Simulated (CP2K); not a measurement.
# PBE0/TZV2P-MOLOPT-PBE0-GTH (core potential) run of SnH2Cl2 (SMILES [Cl][SnH2][Cl])

What is the energy change on altering one bond length of SnH2Cl2 at PBE0/TZV2P-MOLOPT-PBE0-GTH (core potential)? 

The calculation is run with CP2K 2026.2.

1 further run of the same task is left out (set aside as unsound or not needed). Runs told in other sessions of the task aren't counted.

## Step 1: The molecule

SnH2Cl2 has 5 atoms, charge 0, and is taken as a singlet. As SMILES, `[Cl][SnH2][Cl]`. The shape is that of a PBE0-D4/def2-TZVP optimisation.

Bond lengths: Cl1–Sn2 2.316 Å, Sn2–Cl3 2.316 Å, Sn2–H4 1.695 Å, Sn2–H5 1.695 Å. Angles: Cl1–Sn2–Cl3 106.5°, Cl1–Sn2–H4 107.8°, Cl1–Sn2–H5 107.8°, Cl3–Sn2–H4 107.8°, Cl3–Sn2–H5 107.8°, H4–Sn2–H5 118.6°.

## Step 2: The energy at PBE0/TZV2P-MOLOPT-PBE0-GTH (core potential)

The input, molecule.xyz:

```xyz
5

Cl    -1.795300    -0.326200     1.206500
Sn     0.192400    -0.102900     0.038600
Cl    -0.250400     1.295500    -1.753900
H      0.602200    -1.626300    -0.582100
H      1.301000     0.686300     1.049400
```

The input, calc.inp:

```
&FORCE_EVAL
   METHOD Quickstep
   &DFT
      BASIS_SET_FILE_NAME BASIS_MOLOPT_UZH
      BASIS_SET_FILE_NAME BASIS_ADMM_UZH
      POTENTIAL_FILE_NAME POTENTIAL_UZH
      CHARGE 0
      MULTIPLICITY 1
      &QS
         METHOD GPW
         EPS_DEFAULT 1.0E-10
      &END QS
      &MGRID
         CUTOFF 400
         REL_CUTOFF 50
         NGRIDS 4
      &END MGRID
      &POISSON
         PERIODIC NONE
         POISSON_SOLVER WAVELET
      &END POISSON
      &SCF
         SCF_GUESS ATOMIC
         EPS_SCF 1.0E-06
         MAX_SCF 40
         &OT ON
            MINIMIZER DIIS
            PRECONDITIONER FULL_SINGLE_INVERSE
         &END OT
         &OUTER_SCF
            EPS_SCF 1.0E-06
            MAX_SCF 10
         &END OUTER_SCF
      &END SCF
      &XC
         &XC_FUNCTIONAL
            &PBE
               SCALE_X 0.75
               SCALE_C 1.0
            &END PBE
         &END XC_FUNCTIONAL
         &HF
            FRACTION 0.25
            &SCREENING
               EPS_SCHWARZ 1.0E-09
               SCREEN_ON_INITIAL_P F
            &END SCREENING
            &INTERACTION_POTENTIAL
               POTENTIAL_TYPE COULOMB
            &END INTERACTION_POTENTIAL
            &MEMORY
               MAX_MEMORY 1050
            &END MEMORY
         &END HF
      &END XC
      &AUXILIARY_DENSITY_MATRIX_METHOD
         ADMM_TYPE ADMMS
         EXCH_CORRECTION_FUNC PBEX
      &END AUXILIARY_DENSITY_MATRIX_METHOD
      &PRINT
         &MOMENTS
            PERIODIC F
            REFERENCE COM
            MAX_MOMENT 1
         &END MOMENTS
         &MO_CUBES
            NLUMO 3
            NHOMO -1
            WRITE_CUBE F
         &END MO_CUBES
         &HIRSHFELD OFF
         &END HIRSHFELD
      &END PRINT
   &END DFT
   &SUBSYS
      &CELL
         ABC [angstrom] 13.1 13.1 13.1
         PERIODIC NONE
      &END CELL
      &TOPOLOGY
         COORD_FILE_NAME molecule.xyz
         COORD_FILE_FORMAT XYZ
         &CENTER_COORDINATES
         &END CENTER_COORDINATES
      &END TOPOLOGY
      &KIND Cl
         BASIS_SET ORB TZV2P-MOLOPT-PBE0-GTH-q7
         BASIS_SET AUX_FIT admm-tzp-q7
         POTENTIAL GTH-PBE0-q7
      &END KIND
      &KIND Sn
         BASIS_SET ORB TZV2P-MOLOPT-PBE0-GTH-q4
         BASIS_SET AUX_FIT admm-tzp-q4
         POTENTIAL GTH-PBE0-q4
      &END KIND
      &KIND H
         BASIS_SET ORB TZV2P-MOLOPT-PBE0-GTH-q1
         BASIS_SET AUX_FIT admm-tzp-q1
         POTENTIAL GTH-PBE0-q1
      &END KIND
   &END SUBSYS
&END FORCE_EVAL
&GLOBAL
   PROJECT_NAME calc
   RUN_TYPE ENERGY
   PRINT_LEVEL MEDIUM
&END GLOBAL
```

On the command line:

```console
OMP_NUM_THREADS=1 cp2k.psmp -i calc.inp > calc.out 2>&1
```

Output:

```text
CP2K| version string:                                       CP2K version 2026.2
[...]
 GLOBAL| Method name                                                        CP2K
[...]
 GLOBAL| Run type                                                         ENERGY
[...]
 DFT| Spin restricted Kohn-Sham (RKS) calculation                            RKS
 DFT| Multiplicity                                                             1
[...]
 DFT| Charge                                                                   0
[...]
 FUNCTIONAL| PBE:
 QS| Method:                                                                 GPW
[...]
 QS| Density cutoff [a.u.]:                                                200.0
[...]
 QS| Relative density cutoff [a.u.]:                                        25.0
[...]
                             - Atoms:                                          5
[...]
                             - Spherical basis functions:                    115
[...]
 Number of electrons:                                                         20
[...]
     1 OT DIIS     0.80E-01    8.2     0.13286242       -33.2390833360 -3.32E+01
[...]
     3 OT DIIS     0.80E-01    7.5     0.00000067       -34.6990060510 -5.91E-10
  *** SCF run converged in     3 steps ***
[...]
  Overlap energy of the core charge distribution:               0.00000115932673
  Self energy of the core charge distribution:                -77.24491799842278
  Core Hamiltonian energy:                                     17.90814325380029
  Hartree energy:                                              32.19009512936783
  Exchange-correlation energy:                                 -5.82763977272021
  Hartree-Fock Exchange energy:                                -1.72468782233242
  Total energy:                                               -34.69900605098056
[...]
                     Mulliken Population Analysis
 #  Atom  Element  Kind  Atomic population                           Net charge
       1     Cl       1          7.411746                             -0.411746
       2     Sn       2          3.104315                              0.895685
       3     Cl       1          7.411745                             -0.411745
       4     H        3          1.036096                             -0.036096
       5     H        3          1.036097                             -0.036097
 # Total charge                             20.000000                 -0.000000
[...]
  Dipole moment [Debye]
    X=  0.2344610E+01 Y= -0.1133412E+01 Z=  0.6025839E+00  Total=      2.6729996
[...]
 HOMO - LUMO gap [eV] :    7.658867
 ENERGY| Total FORCE_EVAL ( QS ) energy [hartree]            -34.699006050980564
[...]
```

It took 4.9 min on 1 thread of Intel Xeon 6975P-C (Granite Rapids), shared host; peak memory 1.8 GiB.

## Step 3: The distorted shape

The input, molecule.xyz:

```xyz
5

Cl    -1.662464    -0.745706     1.744232
Sn     0.325236    -0.522406     0.576332
Cl    -0.250400     1.295500    -1.753900
H      0.735036    -2.045806    -0.044368
H      1.433836     0.266794     1.587132
```

The input, gas.inp:

```
&FORCE_EVAL
    METHOD QUICKSTEP
    &DFT
        BASIS_SET_FILE_NAME BASIS_MOLOPT_UZH
        BASIS_SET_FILE_NAME BASIS_ADMM_UZH
        POTENTIAL_FILE_NAME POTENTIAL_UZH
        CHARGE 0
        MULTIPLICITY 1
        ! Quickstep
        &QS
            METHOD GPW
            EPS_DEFAULT 1.0E-10
        &END QS
        ! real-space grids
        &MGRID
            CUTOFF 400
            REL_CUTOFF 50
            NGRIDS 4
        &END MGRID
        &POISSON
            PERIODIC NONE
            POISSON_SOLVER WAVELET
        &END POISSON
        &SCF
            SCF_GUESS ATOMIC
            EPS_SCF 1.0E-06
            MAX_SCF 80
            ADDED_MOS 5
            &DIAGONALIZATION
                ALGORITHM STANDARD
            &END DIAGONALIZATION
            &MIXING
                METHOD DIRECT_P_MIXING
                ALPHA 0.4
            &END MIXING
        &END SCF
        ! exchange and correlation
        &XC
            &XC_FUNCTIONAL
                &PBE
                    SCALE_X 0.75
                    SCALE_C 1.0
                &END PBE
            &END XC_FUNCTIONAL
            &HF
                FRACTION 0.25
                &SCREENING
                    EPS_SCHWARZ 1.0E-09
                    SCREEN_ON_INITIAL_P F
                &END SCREENING
                &INTERACTION_POTENTIAL
                    POTENTIAL_TYPE COULOMB
                &END INTERACTION_POTENTIAL
                &MEMORY
                    MAX_MEMORY 1050
                &END MEMORY
            &END HF
        &END XC
        &AUXILIARY_DENSITY_MATRIX_METHOD
            ADMM_TYPE ADMMS
            EXCH_CORRECTION_FUNC PBEX
        &END AUXILIARY_DENSITY_MATRIX_METHOD
        ! extra output
        &PRINT
            &MOMENTS
                PERIODIC F
                REFERENCE COM
                MAX_MOMENT 1
            &END MOMENTS
            &MO ON
                ENERGIES T
                OCCUPATION_NUMBERS T
                NDIGITS 6
                &EACH
                    QS_SCF 0
                &END EACH
                ADD_LAST NUMERIC
            &END MO
            &HIRSHFELD OFF
            &END HIRSHFELD
        &END PRINT
    &END DFT
    ! structure
    &SUBSYS
        ! vacuum box
        &CELL
            ABC [angstrom] 13.5 13.5 13.5
            PERIODIC NONE
        &END CELL
        &TOPOLOGY
            COORD_FILE_NAME molecule.xyz
            COORD_FILE_FORMAT XYZ
            &CENTER_COORDINATES
            &END CENTER_COORDINATES
        &END TOPOLOGY
        &KIND Cl
            BASIS_SET ORB TZV2P-MOLOPT-PBE0-GTH-q7
            BASIS_SET AUX_FIT admm-tzp-q7
            POTENTIAL GTH-PBE0-q7
        &END KIND
        &KIND Sn
            BASIS_SET ORB TZV2P-MOLOPT-PBE0-GTH-q4
            BASIS_SET AUX_FIT admm-tzp-q4
            POTENTIAL GTH-PBE0-q4
        &END KIND
        &KIND H
            BASIS_SET ORB TZV2P-MOLOPT-PBE0-GTH-q1
            BASIS_SET AUX_FIT admm-tzp-q1
            POTENTIAL GTH-PBE0-q1
        &END KIND
    &END SUBSYS
&END FORCE_EVAL
&GLOBAL
    PROJECT_NAME gas
    RUN_TYPE ENERGY
    PRINT_LEVEL MEDIUM
&END GLOBAL
```

On the command line:

```console
OMP_NUM_THREADS=1 cp2k.psmp gas.inp > gas.out
```

Output:

```text
CP2K| version string:                                       CP2K version 2026.2
[...]
 GLOBAL| Method name                                                        CP2K
[...]
 GLOBAL| Run type                                                         ENERGY
[...]
 DFT| Spin restricted Kohn-Sham (RKS) calculation                            RKS
 DFT| Multiplicity                                                             1
[...]
 DFT| Charge                                                                   0
[...]
 FUNCTIONAL| PBE:
 QS| Method:                                                                 GPW
[...]
 QS| Density cutoff [a.u.]:                                                200.0
[...]
 QS| Relative density cutoff [a.u.]:                                        25.0
[...]
                             - Atoms:                                          5
[...]
                             - Spherical basis functions:                    115
[...]
 Number of electrons:                                                         20
[...]
     1 P_Mix/Diag. 0.40E+00   11.7     2.25003352       -33.3626835226 -3.34E+01
[...]
    16 DIIS/Diag.  0.22E-06   10.6     0.00000025       -34.6451371325 -1.84E-12
  *** SCF run converged in    16 steps ***
[...]
  Overlap energy of the core charge distribution:               0.00000114606885
  Self energy of the core charge distribution:                -77.24491799842278
  Core Hamiltonian energy:                                     17.69659360639048
  Hartree energy:                                              32.35904943416784
  Exchange-correlation energy:                                 -5.75758896035005
  Hartree-Fock Exchange energy:                                -1.69827436039581
  Total energy:                                               -34.64513713254146
[...]
                     Mulliken Population Analysis
 #  Atom  Element  Kind  Atomic population                           Net charge
       1     Cl       1          7.366854                             -0.366854
       2     Sn       2          3.162197                              0.837803
       3     Cl       1          7.447024                             -0.447024
       4     H        3          1.011960                             -0.011960
       5     H        3          1.011964                             -0.011964
 # Total charge                             20.000000                 -0.000000
[...]
  Dipole moment [Debye]
    X=  0.2690558E+01 Y= -0.3022555E+01 Z=  0.3132109E+01  Total=      5.1171329
 ENERGY| Total FORCE_EVAL ( QS ) energy [hartree]            -34.645137132541457
[...]
```

It took 2.8 min on 1 thread of Intel Xeon 6975P-C (Granite Rapids), shared host; peak memory 2.3 GiB.

## Step 4: Results

Level: PBE0/TZV2P-MOLOPT-PBE0-GTH (core potential).

```
                                                           quantity         value
                                          first shape: total energy  -34.69901 Eh
                                         first shape: dipole moment        2.67 D
                                           first shape: HOMO energy      -8.97 eV
                                           first shape: LUMO energy      -1.31 eV
                                         first shape: HOMO–LUMO gap       7.66 eV
                                      distorted shape: total energy  -34.64514 Eh
                                     distorted shape: dipole moment        5.12 D
                                       distorted shape: HOMO energy      -7.98 eV
                                       distorted shape: LUMO energy      -3.71 eV
                                     distorted shape: HOMO–LUMO gap       4.28 eV
energy change with the Sn2–Cl3 bond stretched from 2.316 to 3.011 Å      1.466 eV
```

In words: With the Sn2–Cl3 bond stretched from 2.316 to 3.011 Å the energy rises by 1.47 eV (34 kcal/mol).
